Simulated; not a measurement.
**PbS (100): what the settings of a slab run do**

How much do vacuum, thickness, mesh, cutoff and the like matter for a slab of PbS (100)? Settings are changed run by run, sound or not.

Method: DFT PBE, scalar-relativistic, plane waves, PAW.

1 further run of the same task is left out (set aside as unsound or not needed).

## 1. The starting structure

The structure is tetragonal, space group P4/nmm (No. 129). The conventional cell has a = 4.249 Å, b = 4.249 Å, c = 24.014 Å, α = 90.00°, β = 90.00°, γ = 90.00°. Pb (site symmetry 4mm) has 5 S at 3.00 Å as nearest neighbours. S (site symmetry 4mm) is surrounded by 5 Pb at 3.00 Å. Pb (site symmetry 4mm) has 6 S at 3.00 Å as nearest neighbours. S (site symmetry 4mm) has 6 Pb at 3.00 Å as nearest neighbours.

Coordinates:

```
CELL_PARAMETERS angstrom
4.24902 0.00000 0.00000
0.00000 4.24902 0.00000
0.00000 0.00000 24.01354
ATOMIC_POSITIONS crystal
Pb 0.00000 0.00000 0.31232
S 0.50000 0.50000 0.31232
Pb 0.50000 0.50000 0.43744
S 0.00000 0.00000 0.43744
Pb 0.00000 0.00000 0.56256
S 0.50000 0.50000 0.56256
Pb 0.50000 0.50000 0.68768
S 0.00000 0.00000 0.68768
```

It is a (100) slab, 9.0 Å thick as cut, with 15 Å of vacuum; its outer planes are PbS (top) and PbS (bottom), with the atoms at the bulk's places. The base run, made before with the input below, converged in 8 cycles: energy -51237.7242 eV, largest force 0.441 eV/Å, gap on the mesh 1.12 eV, ionisation potential 4.45 eV, electron affinity 3.34 eV.

Contents of input.yaml:

```yaml
crystal:
  lattice:
    - [4.2490215878, 0.0, 0.0]
    - [0.0, 4.2490215878, 0.0]
    - [0.0, 0.0, 24.0135359345]
  atoms:
    - { symbol: Pb, position: [0.0, 0.0, 0.3123238502] }
    - { symbol: S, position: [0.5, 0.5, 0.3123238502] }
    - { symbol: Pb, position: [0.5, 0.5, 0.4374412834] }
    - { symbol: S, position: [0.0, 0.0, 0.4374412834] }
    - { symbol: Pb, position: [0.0, 0.0, 0.5625587166] }
    - { symbol: S, position: [0.5, 0.5, 0.5625587166] }
    - { symbol: Pb, position: [0.5, 0.5, 0.6876761498] }
    - { symbol: S, position: [0.0, 0.0, 0.6876761498] }
basis:
  ecutwfc: 420
kpoints:
  mp_grid: { grid: [8, 8, 1] }
hamiltonian:
  xc: pbe
scf:
  occupations: { method: gaussian, width: 0.05 }
output:
  forces: true
  stress: true
  eigenvalues: true
  write_density: true
  write_potential: true
  elf: true
  volumetric_format: npy
efield:
  axis: 3
  dipole_correction: true
  ramp_width: 0.04
```

## 2. Setting: field of 4.0 V/Å along c


input.yaml, as its differences from that of step 1:

```diff
@@ -22,2 +22,3 @@
   occupations: { method: gaussian, width: 0.05 }
+  max_iter: 74
 output:
@@ -26,6 +27,2 @@
   eigenvalues: true
-  write_density: true
-  write_potential: true
-  elf: true
-  volumetric_format: npy
 efield:
@@ -34 +31,2 @@
   ramp_width: 0.04
+  amplitude: 4.0
```

Launch:

```bash
$ dft run input.yaml --threads 2 --pin off --max-ram 4096MiB --backend cpu --events-out ev --progress --plain --runs-dir out
```

Output, shortened:

```text
Warning: RAYON_NUM_THREADS=2 ignored (pool sized by the plan → 2); use --threads N
[...]
Pseudopotentials: kind: paw
Pseudopotential: Pb, paw, valence charge 14, recommended cutoff 420 eV (normal), Pb.paw
Pseudopotential: S, paw, valence charge 6, recommended cutoff 420 eV (normal), S.paw
Functional definition: PBE
[...]
Crystal: 8 atoms, lattice volume = 433.545 Å³
Basis set: ecut = 420 eV, 8425 PW (Γ), exchange–correlation on 60×60×324 points (8 copies of the dense FFT grid, shifted against one another)
Bands: 48, of which v1, the nominal top of the filled ones, is band 40 counted from 1 (39 counted from 0)
Symmetry: 8 space group operations
k-points: 15 of 64
[...]
WARN: efield: at this solve's end the planar-averaged density reaches 5.17e-3 e/Å³ inside the ramp window [0.9384, 0.1725] (bound 1e-5 e/Å³); the window's nearer edge stands 3.36 Å from this solve's nearest atom along the axis. Its free energy, forces, stress, dipole, levels and responses [...]
Vacuum region:   at the solve's end the planar-averaged density reaches 5.17e-3 e/Å³ inside the ramp window [0.9384, 0.1725] (bound 1e-5 e/Å³)
[...]
--- Forces (eV/Å), atoms counted from 1 ---
  atom   1  Pb     0.00000000     0.00000000     0.56560595
  atom   2  S     -0.00000000     0.00000000    -0.26128327
  atom   3  Pb    -0.00000000     0.00000000     0.13543651
  atom   4  S      0.00000000     0.00000000    -0.82139959
  atom   5  Pb     0.00000000     0.00000000     0.94743074
  atom   6  S      0.00000000     0.00000000    -0.20732674
  atom   7  Pb     0.00000000     0.00000000     0.98525182
  atom   8  S     -0.00000000     0.00000000    -0.79841066
[...]
--- Stress (GPa, compression-positive) ---
        2.463471       0.000000      -0.000000
        0.000000       2.463471       0.000000
        0.000000       0.000000       2.075899
  P = ⅓ Tr σ = 2.3343 GPa (23.343 kbar)
--- Band table (eV; the first three rows and the last of 15) ---
[...]
```

It took 23 s on 2 threads of Intel Xeon 6975P-C (Granite Rapids), shared host; peak memory 0.72 GiB.

## 3. Try: no dipole correction, vacuum of 5 Å

Contents of input.yaml:

```yaml
crystal:
  lattice:
    - [4.2490215878, 0.0, 0.0]
    - [0.0, 4.2490215878, 0.0]
    - [0.0, 0.0, 14.0135359345]
  atoms:
    - { symbol: Pb, position: [0.0, 0.0, 0.1783989431] }
    - { symbol: S, position: [0.5, 0.5, 0.1783989431] }
    - { symbol: Pb, position: [0.5, 0.5, 0.3927996477] }
    - { symbol: S, position: [0.0, 0.0, 0.3927996477] }
    - { symbol: Pb, position: [0.0, 0.0, 0.6072003523] }
    - { symbol: S, position: [0.5, 0.5, 0.6072003523] }
    - { symbol: Pb, position: [0.5, 0.5, 0.8216010569] }
    - { symbol: S, position: [0.0, 0.0, 0.8216010569] }
basis:
  ecutwfc: 420
kpoints:
  mp_grid: { grid: [8, 8, 1] }
hamiltonian:
  xc: pbe
scf:
  occupations: { method: gaussian, width: 0.05 }
output:
  forces: true
  stress: true
  eigenvalues: true
```

Launch:

```bash
$ dft run input.yaml --threads 2 --pin off --max-ram 4096MiB --backend cpu --events-out ev --progress --plain --runs-dir out
```

Output, shortened:

```text
Warning: RAYON_NUM_THREADS=2 ignored (pool sized by the plan → 2); use --threads N
[...]
[... 4 set-up lines as earlier in the session ...]
[...]
Crystal: 8 atoms, lattice volume = 253.003 Å³
[...]
  atom   5  Pb     0.00000000     0.00000000     0.36610816
  atom   6  S      0.00000000     0.00000000     0.44188126
  atom   7  Pb     0.00000000     0.00000000    -0.38566792
  atom   8  S      0.00000000     0.00000000    -0.20924391
[...]
--- Stress (GPa, compression-positive) ---
       -1.130487       0.000000       0.000000
        0.000000      -1.130487       0.000000
        0.000000       0.000000      -1.461544
  P = ⅓ Tr σ = -1.2408 GPa (-12.408 kbar)
--- Band table (eV; the first three rows and the last of 15) ---
[...]
```

It took 4.4 s on 2 threads of Intel Xeon 6975P-C (Granite Rapids), shared host; peak memory 0.61 GiB.

## 4. Try: isolated along c

The sheet is isolated along c: the input cuts the Coulomb interaction between periodic copies.

Contents of input.yaml:

```yaml
crystal:
  lattice:
    - [4.2490215878, 0.0, 0.0]
    - [0.0, 4.2490215878, 0.0]
    - [0.0, 0.0, 24.0135359345]
  atoms:
    - { symbol: Pb, position: [0.0, 0.0, 0.3123238502] }
    - { symbol: S, position: [0.5, 0.5, 0.3123238502] }
    - { symbol: Pb, position: [0.5, 0.5, 0.4374412834] }
    - { symbol: S, position: [0.0, 0.0, 0.4374412834] }
    - { symbol: Pb, position: [0.0, 0.0, 0.5625587166] }
    - { symbol: S, position: [0.5, 0.5, 0.5625587166] }
    - { symbol: Pb, position: [0.5, 0.5, 0.6876761498] }
    - { symbol: S, position: [0.0, 0.0, 0.6876761498] }
  periodic: [true, true, false]
basis:
  ecutwfc: 420
kpoints:
  mp_grid: { grid: [8, 8, 1] }
hamiltonian:
  xc: pbe
scf:
  occupations: { method: gaussian, width: 0.05 }
output:
  forces: true
  stress: true
  eigenvalues: true
```

Launch:

```bash
$ dft run input.yaml --threads 2 --pin off --max-ram 4096MiB --backend cpu --events-out ev --progress --plain --runs-dir out
```

Output, shortened:

```text
Warning: crystal.periodic: the lattice vector that does not repeat stood 0.000° off the slab's normal, 24.014 Å along it as the deck builds it. The run solves the slab on a vector along the normal, 41.827 Å long, with every atom where it was (on the deck's vector they left 15.00 Å outside [...]
Warning: RAYON_NUM_THREADS=2 ignored (pool sized by the plan → 2); use --threads N
[...]
[... 3 set-up lines as earlier in the session ...]
[...]
  atom   5  Pb     0.00000000     0.00000000     0.39417776
  atom   6  S     -0.00000000     0.00000000     0.44110195
  atom   7  Pb    -0.00000000     0.00000000    -0.37629220
  atom   8  S      0.00000000     0.00000000    -0.26629751
[...]
--- 2D stress c σ (N/m, compression-positive) ---
       -1.441880      -0.000000       0.000000
       -0.000000      -1.441880      -0.000000
        0.000000       0.000000       0.000000
  P = ½ c Tr σ = -1.4419 N/m
--- Band table (eV; the first three rows and the last of 15) ---
[...]
  ° read free of the cell's end (the report's vacuum.weakly_bound_levels)
  °? not known for the slab's own: over its row's bound_up_to_ev there, or no deeper under its free states than its continued_xc_part_ev in size
```

It took 15 s on 2 threads of Intel Xeon 6975P-C (Granite Rapids), shared host; peak memory 1.2 GiB.

This gives gap on the mesh 1.12 eV; ionisation potential 4.45 eV; electron affinity 3.34 eV.

## 5. Try: vacuum of 22 Å

Contents of input.yaml:

```yaml
crystal:
  lattice:
    - [4.2490215878, 0.0, 0.0]
    - [0.0, 4.2490215878, 0.0]
    - [0.0, 0.0, 31.0135359345]
  atoms:
    - { symbol: Pb, position: [0.0, 0.0, 0.3546838394] }
    - { symbol: S, position: [0.5, 0.5, 0.3546838394] }
    - { symbol: Pb, position: [0.5, 0.5, 0.4515612798] }
    - { symbol: S, position: [0.0, 0.0, 0.4515612798] }
    - { symbol: Pb, position: [0.0, 0.0, 0.5484387202] }
    - { symbol: S, position: [0.5, 0.5, 0.5484387202] }
    - { symbol: Pb, position: [0.5, 0.5, 0.6453161606] }
    - { symbol: S, position: [0.0, 0.0, 0.6453161606] }
basis:
  ecutwfc: 420
kpoints:
  mp_grid: { grid: [8, 8, 1] }
hamiltonian:
  xc: pbe
scf:
  occupations: { method: gaussian, width: 0.05 }
output:
  forces: true
  stress: true
  eigenvalues: true
  write_density: true
  write_potential: true
  elf: true
  volumetric_format: npy
efield:
  axis: 3
  dipole_correction: true
  ramp_width: 0.04
```

Launch:

```bash
$ dft run input.yaml --threads 2 --pin off --max-ram 4096MiB --backend cpu --events-out ev --progress --plain --runs-dir out
```

Output, shortened:

```text
[...]
SCF converged after 9 iterations
Free energy (F): -51237.724165 eV
[...]
E sigma→0 (E₀):  -51237.724165 eV
Fermi energy:    0.735130 eV
Dipole field:    D = 0.000063 V/Å  (p = 0.000195 e·Å, saw-weighted, corrected)
Work function:   Φ+ = 3.8936 eV   Φ− = 3.8955 eV
Levels:          The Fermi level and band energies are counted from a zero that moves with the ramp; work functions are not
[...]
  atom   5  Pb    -0.00000000     0.00000000     0.39425615
  atom   6  S      0.00000000     0.00000000     0.44102143
  atom   7  Pb     0.00000000     0.00000000    -0.37625661
  atom   8  S     -0.00000000     0.00000000    -0.26633412
[...]
--- Stress (GPa, compression-positive) ---
       -0.464917       0.000000       0.000000
        0.000000      -0.464917       0.000000
        0.000000       0.000000      -0.939248
  P = ⅓ Tr σ = -0.6230 GPa (-6.230 kbar)
--- Band table (eV; the first three rows and the last of 15) ---
[...]
```

Wall time 17 s (2 threads of Intel Xeon 6975P-C (Granite Rapids), shared host); peak memory 0.85 GiB.

Read from this run: gap on the mesh 1.12 eV; ionisation potential 4.45 eV; electron affinity 3.34 eV.

(Part 1 of 3 ends here.)
